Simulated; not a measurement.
# Sr3Bi: from a guess to a relaxed structure

The task: take a trial cell of Sr3Bi to zero force and stress.

Program: an electronic-structure code. Level of theory: DFT PBE, scalar-relativistic, plane waves, PAW. These are calculated values, not measurements.

## 1. The starting structure

Symmetry: R32, No. 155, trigonal system. The conventional cell has a = 7.476 Å, b = 7.476 Å, c = 9.259 Å, α = 90.00°, β = 90.00°, γ = 120.00°. Sr (site symmetry 2) has 2 Sr at 2.91 Å as nearest neighbours. Bi (site symmetry 32) has 6 Sr at 3.36 Å as nearest neighbours.

Coordinates:

```cif
data_structure
_symmetry_space_group_name_H-M 'P 1'
_symmetry_Int_Tables_number 1
_cell_length_a 5.3062
_cell_length_b 5.3062
_cell_length_c 5.3062
_cell_angle_alpha 89.575
_cell_angle_beta 89.575
_cell_angle_gamma 89.575
_cell_volume 149.39
loop_
_atom_site_label
_atom_site_type_symbol
_atom_site_fract_x
_atom_site_fract_y
_atom_site_fract_z
_atom_site_occupancy
Sr1 Sr 0.50000 0.27500 0.72500 1
Sr2 Sr 0.72500 0.50000 0.27500 1
Sr3 Sr 0.27500 0.72500 0.50000 1
Bi1 Bi 0.00000 0.00000 0.00000 1
```

Recipe of the guess: species swapped into a database cell of ScF3 (R32, No. 155), with Bi on the Sc sites and Sr on the F sites. Lengths come from tabulated atomic sizes and are only a guess.

## 2. Probe: one point on a coarse mesh

File input.yaml:

```yaml
crystal:
  lattice:
    - [3.73812391, 2.15820685, 3.08618504]
    - [-3.73812391, 2.15820685, 3.08618504]
    - [0.0, -4.31641369, 3.08618504]
  atoms:
    - { symbol: Sr, position: [0.5, 0.27499999, 0.72500001] }
    - { symbol: Sr, position: [0.72500001, 0.5, 0.27499999] }
    - { symbol: Sr, position: [0.27499999, 0.72500001, 0.5] }
    - { symbol: Bi, position: [0.0, 0.0, 0.0] }
basis:
  ecutwfc: 420
kpoints:
  mp_grid: { grid: [3, 3, 3] }
hamiltonian:
  xc: pbe
scf:
  occupations: { method: gaussian, width: 0.1 }
  lower_state_search: "off"
output:
  forces: true
  stress: true
  eigenvalues: true
```

Launch:

```
> dft run input.yaml --threads 1 --pin off --max-ram 2560MiB --backend cpu --events-out ev --progress --plain --runs-dir out
```

The program printed (excerpt; [...] marks lines left out):

```text
[...]
SCF converged after 7 iterations
Free energy (F): -23026.669763 eV
[...]
E sigma→0 (E₀):  -23026.654404 eV
Entropy (-TS):   -0.030718 eV (-7.680 meV/atom)
Fermi energy:    8.454133 eV
[...]
--- Forces (eV/Å), atoms counted from 1 ---
  atom   1  Sr     1.37769121    -2.38623118     0.00000000
  atom   2  Sr     1.37769121     2.38623118    -0.00000000
  atom   3  Sr    -2.75538242     0.00000000    -0.00000000
  atom   4  Bi     0.00000000     0.00000000     0.00000000
[...]
--- Stress (GPa, compression-positive) ---
        5.886742       0.000000       0.000000
        0.000000       5.886742      -0.000000
        0.000000      -0.000000       2.696056
  P = ⅓ Tr σ = 4.8232 GPa (48.232 kbar)
--- Band table (eV; the first three rows and the last of 6) ---
  k-point 0: bands = ["-28.3579", "-27.9946", "-27.9946", "-14.0011", "-14.0011", "-13.9845", "-13.9446", "-13.9446", "-11.3824", "-10.6651", "-10.6651", "-10.1786", "-10.1786", "-10.0165", "-9.6812", "-9.5786", "-9.5786", "-2.1349", "6.3756", "6.4968", "6.4968", "6.9137", "8.7691", [...]
[...]
```

Run time: 2.7 s. Hardware: 1 thread of Arm Neoverse V1, shared host; peak memory 0.31 GiB.

The probe gives pressure 4.8 GPa, largest force 2.76 eV/Å, gap on this mesh none (metal). A guess like this is first relaxed loosely on the coarse mesh.

## 3. A loose first relaxation

input.yaml, as its differences from that of step 2:

```diff
@@ -23 +23,6 @@
   eigenvalues: true
+relax:
+  adjacent_minimum: "off"
+  f_tol: 0.04
+  max_steps: 70
+  cell: { stress_tol: 0.4 }
```

Launch:

```
> dft run input.yaml --threads 1 --pin off --max-ram 2560MiB --backend cpu --events-out ev --progress --plain --runs-dir out
```

The program printed:

```text
Warning: RAYON_NUM_THREADS=1 ignored (pool sized by the plan → 1); use --threads N
Engine: dft, aarch64-unknown-linux-gnu
Pseudopotentials: kind: paw
Pseudopotential: Sr, paw, valence charge 10, recommended cutoff 420 eV (normal), Sr.paw
Pseudopotential: Bi, paw, valence charge 15, recommended cutoff 420 eV (normal), Bi.paw
Functional definition: PBE
  parameter kappa = 0.804
  parameter beta = 0.06672455060314922
  exchange = pbe_x(kappa = kappa, mu = beta*pi^2/3)
  correlation = pbe_c(beta = beta)
Crystal: 4 atoms, lattice volume = 149.389 Å³
Basis set: ecut = 420 eV, 2945 PW (Γ), exchange–correlation on 72×72×72 points (8 copies of the dense FFT grid, shifted against one another)
Bands: 27, of which v1, the nominal top of the filled ones, is band 23 counted from 1 (22 counted from 0)
Symmetry: 6 space group operations
Space group: R32 (ITA 155), of the structure as read, at distance tolerance 5.3e-5 Å
k-points: 6 of 27 (time reversal used)
Non-local potential: Sr, projectors of the file, l = 0: 3, l = 1: 2, l = 2: 2
Non-local potential: Bi, projectors of the file, l = 0: 2, l = 1: 2, l = 2: 2, l = 3: 2
PAW form: soft (Blöchl's): semilocal exchange-correlation on the pseudo side does not see the compensation charge
PAW one-centre angular grid: Sr, 110 points (default); XC on 64 Gauss nodes
PAW one-centre angular grid: Bi, 590 points (default); XC on 64 Gauss nodes
Initial density: superposition of atomic densities (neutral atoms: chi_scale 0, normalization atom), corrected by the library's trained network
Initial wavefunctions: pseudopotential atomic-orbital guess
Functional: x = pbe(κ = 0.804, μ = 0.2195149727645171), c = pbe(β = 0.06672455060314922)
SCF iter   1: F=—  HF=-23026.671077 eV  |F-HF|=—  |Δ(HF+E_count)|=         —  Δρ=3.50e-3  dr2=2.60e-2  ethr=1.77e-3  ⟨swp⟩=10.2  Hψ=963  notcnv=0
preconditioner: auto → Resta (q_TF=auto, 2.234 Å⁻¹)  ε∞=13.9  [insulator: Δε(μ)=0.217 eV  Ē_g=2.542 eV  σ=0.100 eV  W_gap=0.51  n_scr=26 (ndim 8)  ℏωp=9.1 eV  f_vac=0.000  D(μ)=6.04/eV (n_scr^D=56)  ε∞_Penn≈13.9]
SCF iter   2: F=—  HF=-23026.670013 eV  |F-HF|=—  |Δ(HF+E_count)|=   1.06e-3  Δρ=2.28e-3  dr2=1.25e-2  ethr=5.79e-5  ⟨swp⟩=2.0  Hψ=254  notcnv=0
SCF iter   3: F=—  HF=-23026.669904 eV  |F-HF|=—  |Δ(HF+E_count)|=   1.09e-4  Δρ=5.52e-4  dr2=1.05e-3  ethr=2.77e-5  ⟨swp⟩=3.0  Hψ=303  notcnv=0
SCF iter   4: F=—  HF=-23026.669796 eV  |F-HF|=—  |Δ(HF+E_count)|=   1.08e-4  Δρ=2.51e-4  dr2=1.87e-4  ethr=2.34e-6  ⟨swp⟩=2.0  Hψ=188  notcnv=0
SCF iter   5: F=—  HF=-23026.669810 eV  |F-HF|=—  |Δ(HF+E_count)|=   1.44e-5  Δρ=6.09e-5  dr2=6.57e-6  ethr=4.16e-7  ⟨swp⟩=2.0  Hψ=190  notcnv=0
SCF iter   6: F=—  HF=-23026.669763 eV  |F-HF|=—  |Δ(HF+E_count)|=   4.70e-5  Δρ=2.70e-5  dr2=2.24e-6  ethr=1.46e-8  ⟨swp⟩=2.0  Hψ=282  notcnv=0
SCF iter   7: F=-23026.669763 eV  HF=-23026.669763 eV  |F-HF|=4.54e-9  |Δ(HF+E_count)|=   2.18e-7  Δρ=4.31e-6  dr2=3.27e-8  ethr=2.22e-10  ⟨swp⟩=6.2  Hψ=944  notcnv=0
SCF 1 converged in 7 iterations: F = -23026.669763 eV  dr2 = 3.27e-8
relax step   1: F+E_penalty+E_count = -23026.66976294 eV  Δ(F+E_penalty+E_count) = +0.000e0 eV  max|allowed force component| = 2.755e0 eV/Å  Δτ_max = 0.0000 Å  P = +4.823 GPa  Ω = 149.389 Å³  (7 SCF iters, dr2 threshold 1.00e-7 eV, accepted)
Crystal: 4 atoms, lattice volume = 156.529 Å³
Basis set: ecut = 420 eV, 3023 PW (Γ), exchange–correlation on 72×72×72 points (8 copies of the dense FFT grid, shifted against one another)
Initial density: handed on by an earlier stage of this run
Initial wavefunctions: those handed on with the density
iter 1 solved again at ethr=1.96e-3 eV; its pass at ethr=3.10e-3 eV (dr2=8.84e-1 eV) is discarded
SCF iter   1: F=—  HF=-23028.296927 eV  |F-HF|=—  |Δ(HF+E_count)|=         —  Δρ=1.27e-2  dr2=8.78e-1  ethr=1.96e-3  ⟨swp⟩=1.0  Hψ=1121  notcnv=0
preconditioner: auto → Kerker (q_TF=auto, 2.216 Å⁻¹)  [metal: Δε(μ)=0.093 eV  Ē_g=2.772 eV  σ=0.100 eV  W_gap=0.49  n_scr=26 (ndim 8)  ℏωp=8.9 eV  f_vac=0.000  D(μ)=6.49/eV (n_scr^D=56)]
SCF iter   2: F=—  HF=-23028.161948 eV  |F-HF|=—  |Δ(HF+E_count)|=   1.35e-1  Δρ=7.35e-3  dr2=3.13e-1  ethr=1.95e-3  ⟨swp⟩=1.3  Hψ=164  notcnv=0
SCF iter   3: F=—  HF=-23028.091334 eV  |F-HF|=—  |Δ(HF+E_count)|=   7.06e-2  Δρ=1.35e-3  dr2=3.74e-3  ethr=6.96e-4  ⟨swp⟩=3.2  Hψ=239  notcnv=0
SCF iter   4: F=—  HF=-23028.092165 eV  |F-HF|=—  |Δ(HF+E_count)|=   8.31e-4  Δρ=5.55e-4  dr2=7.63e-4  ethr=8.32e-6  ⟨swp⟩=2.3  Hψ=296  notcnv=0
SCF iter   5: F=—  HF=-23028.092113 eV  |F-HF|=—  |Δ(HF+E_count)|=   5.23e-5  Δρ=1.69e-4  dr2=1.18e-4  ethr=1.69e-6  ⟨swp⟩=2.0  Hψ=279  notcnv=0
SCF iter   6: F=—  HF=-23028.092119 eV  |F-HF|=—  |Δ(HF+E_count)|=   6.73e-6  Δρ=5.23e-5  dr2=5.36e-6  ethr=2.63e-7  ⟨swp⟩=2.3  Hψ=233  notcnv=0
SCF iter   7: F=—  HF=-23028.092123 eV  |F-HF|=—  |Δ(HF+E_count)|=   3.36e-6  Δρ=1.44e-5  dr2=5.11e-7  ethr=1.19e-8  ⟨swp⟩=2.3  Hψ=255  notcnv=0
SCF iter   8: F=-23028.092123 eV  HF=-23028.092123 eV  |F-HF|=1.36e-8  |Δ(HF+E_count)|=   2.24e-7  Δρ=3.50e-6  dr2=2.73e-8  ethr=8.89e-10  ⟨swp⟩=7.0  Hψ=782  notcnv=0
SCF 2 converged in 8 iterations: F = -23028.092123 eV  dr2 = 2.73e-8
relax step   2: F+E_penalty+E_count = -23028.09212306 eV  Δ(F+E_penalty+E_count) = -1.422e0 eV  max|allowed force component| = 1.329e0 eV/Å  Δτ_max = 0.1977 Å  P = +5.406 GPa  Ω = 156.529 Å³  energy of the carried Pulay correction = -3.772e-4 eV  (8 SCF iters, dr2 threshold 4.00e-7 eV, accepted)
Crystal: 4 atoms, lattice volume = 169.872 Å³
Basis set: ecut = 420 eV, 3335 PW (Γ), exchange–correlation on 72×72×72 points (8 copies of the dense FFT grid, shifted against one another)
iter 1 solved again at ethr=1.01e-3 eV; its pass at ethr=3.10e-3 eV (dr2=4.52e-1 eV) is discarded
SCF iter   1: F=—  HF=-23029.132140 eV  |F-HF|=—  |Δ(HF+E_count)|=         —  Δρ=8.38e-3  dr2=4.47e-1  ethr=1.01e-3  ⟨swp⟩=1.0  Hψ=1090  notcnv=0
preconditioner: auto → Resta (q_TF=auto, 2.186 Å⁻¹)  ε∞=10.7  [insulator: Δε(μ)=0.119 eV  Ē_g=2.739 eV  σ=0.100 eV  W_gap=0.58  n_scr=26 (ndim 8)  ℏωp=8.5 eV  f_vac=0.000  D(μ)=4.33/eV (n_scr^D=26)  ε∞_Penn≈10.7]
SCF iter   2: F=—  HF=-23029.046603 eV  |F-HF|=—  |Δ(HF+E_count)|=   8.55e-2  Δρ=4.31e-3  dr2=1.09e-1  ethr=9.93e-4  ⟨swp⟩=2.5  Hψ=208  notcnv=0
preconditioner: auto → Kerker (q_TF=auto, 2.186 Å⁻¹)  [metal: Δε(μ)=0.087 eV  Ē_g=2.647 eV  σ=0.100 eV  W_gap=0.45  n_scr=26 (ndim 8)  ℏωp=8.5 eV  f_vac=0.000  D(μ)=5.08/eV (n_scr^D=32)]
SCF iter   3: F=—  HF=-23029.019745 eV  |F-HF|=—  |Δ(HF+E_count)|=   2.69e-2  Δρ=8.39e-4  dr2=1.99e-3  ethr=2.41e-4  ⟨swp⟩=2.2  Hψ=208  notcnv=0
SCF iter   4: F=—  HF=-23029.019857 eV  |F-HF|=—  |Δ(HF+E_count)|=   1.12e-4  Δρ=3.69e-4  dr2=3.94e-4  ethr=4.42e-6  ⟨swp⟩=2.3  Hψ=337  notcnv=0
SCF iter   5: F=—  HF=-23029.019977 eV  |F-HF|=—  |Δ(HF+E_count)|=   1.20e-4  Δρ=1.07e-4  dr2=3.00e-5  ethr=8.75e-7  ⟨swp⟩=3.0  Hψ=302  notcnv=0
SCF iter   6: F=—  HF=-23029.019975 eV  |F-HF|=—  |Δ(HF+E_count)|=   1.94e-6  Δρ=3.09e-5  dr2=3.13e-6  ethr=6.67e-8  ⟨swp⟩=2.0  Hψ=250  notcnv=0
SCF iter   7: F=—  HF=-23029.019975 eV  |F-HF|=—  |Δ(HF+E_count)|=   5.77e-9  Δρ=1.02e-5  dr2=4.00e-7  ethr=8.89e-10  ⟨swp⟩=8.3  Hψ=902  notcnv=0
SCF iter   8: F=-23029.019975 eV  HF=-23029.019975 eV  |F-HF|=1.76e-9  |Δ(HF+E_count)|=   6.97e-8  Δρ=3.03e-6  dr2=3.47e-8  ethr=8.89e-10  ⟨swp⟩=5.0  Hψ=563  notcnv=0
SCF 3 converged in 8 iterations: F = -23029.019975 eV  dr2 = 3.47e-8
relax step   3: F+E_penalty+E_count = -23029.01997517 eV  Δ(F+E_penalty+E_count) = -9.279e-1 eV  max|allowed force component| = 6.761e-1 eV/Å  Δτ_max = 0.1441 Å  P = +4.086 GPa  Ω = 169.872 Å³  energy of the carried Pulay correction = -1.037e-3 eV  (8 SCF iters, dr2 threshold 4.00e-7 eV, accepted)
[... from here on, the SCF cycles and remarks between the steps are left out ...]
relax step   4: F+E_penalty+E_count = -23029.55140676 eV  Δ(F+E_penalty+E_count) = -5.314e-1 eV  max|allowed force component| = 4.116e-1 eV/Å  Δτ_max = 0.0940 Å  P = +2.838 GPa  Ω = 180.702 Å³  energy of the carried Pulay correction = -1.534e-3 eV  (7 SCF iters, dr2 threshold 4.00e-7 eV, accepted)
relax step   5: F+E_penalty+E_count = -23029.90712776 eV  Δ(F+E_penalty+E_count) = -3.557e-1 eV  max|allowed force component| = 2.514e-1 eV/Å  Δτ_max = 0.0790 Å  P = +1.850 GPa  Ω = 190.204 Å³  energy of the carried Pulay correction = -1.944e-3 eV  (7 SCF iters, dr2 threshold 4.00e-7 eV, accepted)
relax step   6: F+E_penalty+E_count = -23030.13570733 eV  Δ(F+E_penalty+E_count) = -2.286e-1 eV  max|allowed force component| = 1.279e-1 eV/Å  Δτ_max = 0.0733 Å  P = +0.958 GPa  Ω = 198.949 Å³  energy of the carried Pulay correction = -2.302e-3 eV  (7 SCF iters, dr2 threshold 4.00e-7 eV, accepted)
relax step   7: F+E_penalty+E_count = -23030.24286457 eV  Δ(F+E_penalty+E_count) = -1.072e-1 eV  max|allowed force component| = 2.274e-2 eV/Å  Δτ_max = 0.0692 Å  P = +0.146 GPa  Ω = 206.248 Å³  energy of the carried Pulay correction = -2.588e-3 eV  (7 SCF iters, dr2 threshold 4.00e-7 eV, accepted)
relax step   8: F+E_penalty+E_count = -23030.25279616 eV  Δ(F+E_penalty+E_count) = -9.932e-3 eV  max|allowed force component| = 1.206e-2 eV/Å  Δτ_max = 0.0234 Å  P = -0.111 GPa  Ω = 207.891 Å³  energy of the carried Pulay correction = -2.650e-3 eV  (6 SCF iters, dr2 threshold 4.00e-7 eV, accepted)
relax step   9: F+E_penalty+E_count = -23030.35497466 eV  Δ(F+E_penalty+E_count) = -1.022e-1 eV  max|allowed force component| = 1.008e-2 eV/Å  Δτ_max = 0.0000 Å  P = +0.564 GPa  Ω = 207.891 Å³  stress off target by 1.64e0 GPa  SCF on the basis re-selected at this cell (its energy is not comparable with the rows above)  (7 SCF iters)
relax step  10: F+E_penalty+E_count = -23030.39502848 eV  Δ(F+E_penalty+E_count) = -4.005e-2 eV  max|allowed force component| = 5.447e-3 eV/Å  Δτ_max = 0.0086 Å  P = +0.321 GPa  Ω = 210.740 Å³  energy of the carried Pulay correction = -1.056e-4 eV  (6 SCF iters, dr2 threshold 4.00e-7 eV, accepted)
relax step  11: F+E_penalty+E_count = -23030.40871344 eV  Δ(F+E_penalty+E_count) = -1.368e-2 eV  max|allowed force component| = 3.186e-2 eV/Å  Δτ_max = 0.0088 Å  P = -0.110 GPa  Ω = 216.731 Å³  energy of the carried Pulay correction = -3.438e-4 eV  (6 SCF iters, dr2 threshold 4.00e-7 eV, accepted)
iter 1 solved again at ethr=8.34e-7 eV; its pass at ethr=3.10e-3 eV (dr2=3.75e-4 eV) is discarded
SCF iter   1: F=—  HF=-23030.408018 eV  |F-HF|=—  |Δ(HF+E_count)|=         —  Δρ=1.80e-4  dr2=2.41e-6  ethr=8.34e-7  ⟨swp⟩=4.0  Hψ=1393  notcnv=0
preconditioner: auto → Kerker (q_TF=auto, 2.099 Å⁻¹)  [metal: Δε(μ)=0.047 eV  Ē_g=2.564 eV  σ=0.100 eV  W_gap=0.25  n_scr=26 (ndim 8)  ℏωp=7.6 eV  f_vac=0.000  D(μ)=9.17/eV (n_scr^D=86)]
SCF iter   2: F=—  HF=-23030.408734 eV  |F-HF|=—  |Δ(HF+E_count)|=   7.15e-4  Δρ=9.11e-5  dr2=6.01e-7  ethr=5.36e-9  ⟨swp⟩=2.3  Hψ=300  notcnv=0
SCF iter   3: F=—  HF=-23030.409008 eV  |F-HF|=—  |Δ(HF+E_count)|=   2.75e-4  Δρ=7.28e-6  dr2=4.00e-8  ethr=1.34e-9  ⟨swp⟩=2.0  Hψ=190  notcnv=0
SCF iter   4: F=—  HF=-23030.409010 eV  |F-HF|=—  |Δ(HF+E_count)|=   1.53e-6  Δρ=1.27e-6  dr2=8.62e-9  ethr=8.88e-11  ⟨swp⟩=2.5  Hψ=241  notcnv=0
SCF iter   5: F=-23030.409010 eV  HF=-23030.409010 eV  |F-HF|=7.64e-10  |Δ(HF+E_count)|=   1.08e-8  Δρ=5.48e-7  dr2=1.52e-9  ethr=5.69e-12  ⟨swp⟩=6.2  Hψ=701  notcnv=0
SCF 12 converged in 5 iterations: F = -23030.409010 eV  dr2 = 1.52e-9
relax step  12: F+E_penalty+E_count = -23030.40900990 eV  Δ(F+E_penalty+E_count) = -2.965e-4 eV  max|allowed force component| = 3.181e-2 eV/Å  Δτ_max = 0.0000 Å  P = -0.112 GPa  Ω = 216.731 Å³  stress off target by 1.68e-1 GPa  SCF on the basis re-selected at this cell (its energy is not comparable with the rows above)  (5 SCF iters)
basis re-selected at this cell: Δ(F+E_penalty+E_count) = -2.965e-4 eV, ΔP = -0.002 GPa vs the last step (what re-selecting the basis moved, of the pressure what is left beyond the Pulay correction that the steps carried, after the strain that the cell walked since its last selection, with what the two solves' SCF thresholds leave and, on support functions, any second-order correction that the steps lacked; it is no measure of the basis error at this ecutwfc). This SCF's stress stands 1.68e-1 GPa from its target on what of the cell is left free (relax.cell.stress_tol is 4.00e-1 GPa) and its largest allowed force component is 3.18e-2 eV/Å (relax.f_tol is 4.00e-2 eV/Å): within both
SCF converged after 5 iterations
Free energy (F): -23030.409010 eV
Harris-Foulkes:  -23030.409010 eV  (|F-HF|=7.64e-10)
Internal energy: -23030.363191 eV  (E = F + TS)
E sigma→0 (E₀):  -23030.386100 eV
Entropy (-TS):   -0.045819 eV (-11.455 meV/atom)
Fermi energy:    5.225355 eV
--- Per-component energies (eV) ---
  E_band       = -579.126170
  E_kinetic    = 1030.626215
  E_local      = -4590.167394  (includes V_loc(G=0)·N_el)
  E_nonlocal   = 1164.324551
  E_hartree    = 1423.827829
  E_xc         = -665.657711
  E_vxc        = -623.182294  (∫ρ·V_xc dr)
  E_paw        = -18747.686919  (= ΣΔE_a)
  E_vpaw       = -408.380578  (= ΣTr[D̂ρ^β])
  E_aug_tail   = -0.000438  (compensation charges beyond the density's cutoff)
  E_ewald      = -2645.629323
  E_smearing   = -0.045819  (= −TS)
  E_closure    = -0.000000  (closes the sum)
  Σ components = -23030.409010   (vs F -23030.409010, Δ=0.00e0)
--- Forces (eV/Å), atoms counted from 1 ---
  atom   1  Sr     0.01590326    -0.02754525     0.00000000
  atom   2  Sr     0.01590326     0.02754525    -0.00000000
  atom   3  Sr    -0.03180651    -0.00000000     0.00000000
  atom   4  Bi    -0.00000000     0.00000000    -0.00000000
  max |Σ_I F_I| component: 1.18e-16 eV/Å
--- Stress (GPa, compression-positive) ---
       -0.167526       0.000000      -0.000000
        0.000000      -0.167526       0.000000
       -0.000000       0.000000       0.000485
  P = ⅓ Tr σ = -0.1115 GPa (-1.115 kbar)
--- Band table (eV; the first three rows and the last of 6) ---
  k-point 0: bands = ["-31.5041", "-31.4932", "-31.4932", "-16.9539", "-16.9539", "-16.9290", "-16.9290", "-16.9238", "-13.5588", "-13.5588", "-13.5192", "-13.5146", "-13.4678", "-13.4678", "-13.4280", "-13.4280", "-13.4203", "-5.2177", "3.0265", "3.2845", "3.2845", "3.4707", "5.8818", "6.0526", "6.1920", "6.1920", "6.9443"]
  k-point 1: bands = ["-31.5017", "-31.4965", "-31.4923", "-16.9559", "-16.9519", "-16.9293", "-16.9277", "-16.9239", "-13.5790", "-13.5444", "-13.5202", "-13.5092", "-13.4704", "-13.4570", "-13.4510", "-13.4284", "-13.4139", "-5.1571", "2.3702", "3.3856", "3.4934", "4.1548", "5.2457", "6.0713", "6.1760", "6.3390", "6.6563"]
  k-point 2: bands = ["-31.4998", "-31.4977", "-31.4929", "-16.9567", "-16.9513", "-16.9289", "-16.9268", "-16.9240", "-13.5820", "-13.5460", "-13.5254", "-13.5115", "-13.4811", "-13.4579", "-13.4438", "-13.4329", "-13.4026", "-5.1039", "2.5131", "2.9188", "3.5013", "4.5273", "5.1899", "5.9770", "6.0791", "6.4104", "6.5028"]
  k-point 5: bands = ["-31.4987", "-31.4962", "-31.4953", "-16.9552", "-16.9532", "-16.9275", "-16.9269", "-16.9242", "-13.5900", "-13.5385", "-13.5360", "-13.5067", "-13.4918", "-13.4588", "-13.4483", "-13.4230", "-13.3995", "-5.0495", "2.6514", "2.8272", "3.1609", "4.8693", "5.1812", "5.7305", "5.9908", "6.4866", "6.8067"]
--- Relaxed structure (10 steps of the walk, 10 accepted, 2 SCFs on fresh bases) ---
  F+E_penalty+E_count = -23030.40900990 eV   max|allowed force component| = 3.181e-2 eV/Å   (the final SCF, on the basis selected at the relaxed cell)
  cell:  # Å, volume = 216.7311 Å³
    - [3.8767407894806065, 2.2382373406331735, 4.162911316178423]
    - [-3.8767407894806065, 2.2382373406331735, 4.162911316178423]
    - [5.941359887535348e-34, -4.476474674521917, 4.1629113198046435]
  atoms:
    - { symbol: Sr, position: [0.4999999999999999, 0.18161963428668376, 0.8183803657133162] }
    - { symbol: Sr, position: [0.8183803657133164, 0.5000000000000001, 0.18161963428668398] }
    - { symbol: Sr, position: [0.18161963428668393, 0.8183803657133163, 0.5] }
    - { symbol: Bi, position: [1.3969968480562483e-18, -4.592535249704595e-19, -9.377433199293916e-19] }
```

Run time: 37 s. Hardware: 1 thread of Arm Neoverse V1, shared host; peak memory 0.38 GiB.

The steps of the relaxation:

| step | energy from step 1 (eV/cell) | largest force component (eV/Å) | pressure (GPa) | volume (Å³) |
| --- | --- | --- | --- | --- |
| 1 | 0.0000 | 2.7554 | 4.82 | 149.39 |
| 2 | -1.4224 | 1.3295 | 5.41 | 156.53 |
| 3 | -2.3502 | 0.6761 | 4.09 | 169.87 |
| 4 | -2.8816 | 0.4116 | 2.84 | 180.70 |
| 5 | -3.2374 | 0.2514 | 1.85 | 190.20 |
| 6 | -3.4659 | 0.1279 | 0.96 | 198.95 |
| 7 | -3.5731 | 0.0227 | 0.15 | 206.25 |
| 8 | -3.5830 | 0.0121 | -0.11 | 207.89 |
| 9 | -3.6852 | 0.0101 | 0.56 | 207.89 |
| 10 | -3.7253 | 0.0054 | 0.32 | 210.74 |
| 11 | -3.7389 | 0.0319 | -0.11 | 216.73 |
| 12 | -3.7392 | 0.0318 | -0.11 | 216.73 |

Step 1 is the start. Steps 9, 12 each repeat the geometry before them on a plane-wave basis chosen anew, so the energy can jump there without any move.

Lengths and angles in the start's conventional setting:

|  | before | after | change |
| --- | --- | --- | --- |
| a (Å) | 7.476 | 7.753 | +3.7 % |
| b (Å) | 7.476 | 7.753 | +3.7 % |
| c (Å) | 9.259 | 12.489 | +34.9 % |
| volume (Å³/atom) | 37.35 | 54.18 | +45.1 % |
| shortest distance (Å) | 2.914 | 3.365 | +15.5 % |
| space group (0.01 Å) | R32 | R32 | same |

The run keeps the 6 symmetry operations of the start, so it could not have lowered the symmetry.

(Part 1 of 2 ends here.)
